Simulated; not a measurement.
# ScF3: the cost of one run

Computed with an electronic-structure code (DFT r2SCAN, scalar-relativistic, plane waves, PAW, unless a step's input says otherwise).

### 1 The structure to begin with

The structure is trigonal, space group R32 (No. 155). Conventional cell: a = 5.667 Å, b = 5.667 Å, c = 7.018 Å, α = 90.00°, β = 90.00°, γ = 120.00°. Sc (site symmetry 32) has 6 F at 2.54 Å as nearest neighbours. F (site symmetry 2) is surrounded by 4 F at 2.21 to 2.57 Å and 2 Sc at 2.54 Å.

As a file:

```cif
data_structure
_symmetry_space_group_name_H-M 'P 1'
_symmetry_Int_Tables_number 1
_cell_length_a 4.0220
_cell_length_b 4.0220
_cell_length_c 4.0220
_cell_angle_alpha 89.575
_cell_angle_beta 89.575
_cell_angle_gamma 89.575
_cell_volume 65.06
loop_
_atom_site_label
_atom_site_type_symbol
_atom_site_fract_x
_atom_site_fract_y
_atom_site_fract_z
_atom_site_occupancy
Sc1 Sc 0.00000 0.00000 0.00000 1
F1 F 0.50000 0.27500 0.72500 1
F2 F 0.72500 0.50000 0.27500 1
F3 F 0.27500 0.72500 0.50000 1
```

(A quick probe on a coarse mesh, which set the mesh and smearing, is not shown.)

### 3 A loose first relaxation

File input.yaml:

```yaml
crystal:
  lattice:
    - [2.8334174253, 1.6358743132, 2.3392618725]
    - [-2.8334174253, 1.6358743132, 2.3392618725]
    - [0.0, -3.2717486264, 2.3392618725]
  atoms:
    - { symbol: Sc, position: [0.0, 0.0, 0.0] }
    - { symbol: F, position: [0.5, 0.275, 0.725] }
    - { symbol: F, position: [0.725, 0.5, 0.275] }
    - { symbol: F, position: [0.275, 0.725, 0.5] }
basis:
  ecutwfc: 500
kpoints:
  mp_grid: { grid: [6, 6, 6] }
hamiltonian:
  xc: r2scan
scf:
  occupations: { method: gaussian, width: 0.1 }
  lower_state_search: "off"
output:
  forces: true
  stress: true
  eigenvalues: true
relax:
  adjacent_minimum: "off"
  f_tol: 0.04
  max_steps: 70
  cell: { stress_tol: 0.4 }
```

Command:

```sh
> dft run input.yaml --threads 1 --pin off --max-ram 2560MiB --backend cpu --events-out ev --progress --plain --runs-dir out
```

Q: Estimate wall time and peak memory on 1 thread of Arm Neoverse V1, shared host.

About 3.1 min, with a peak of 0.47 GiB.
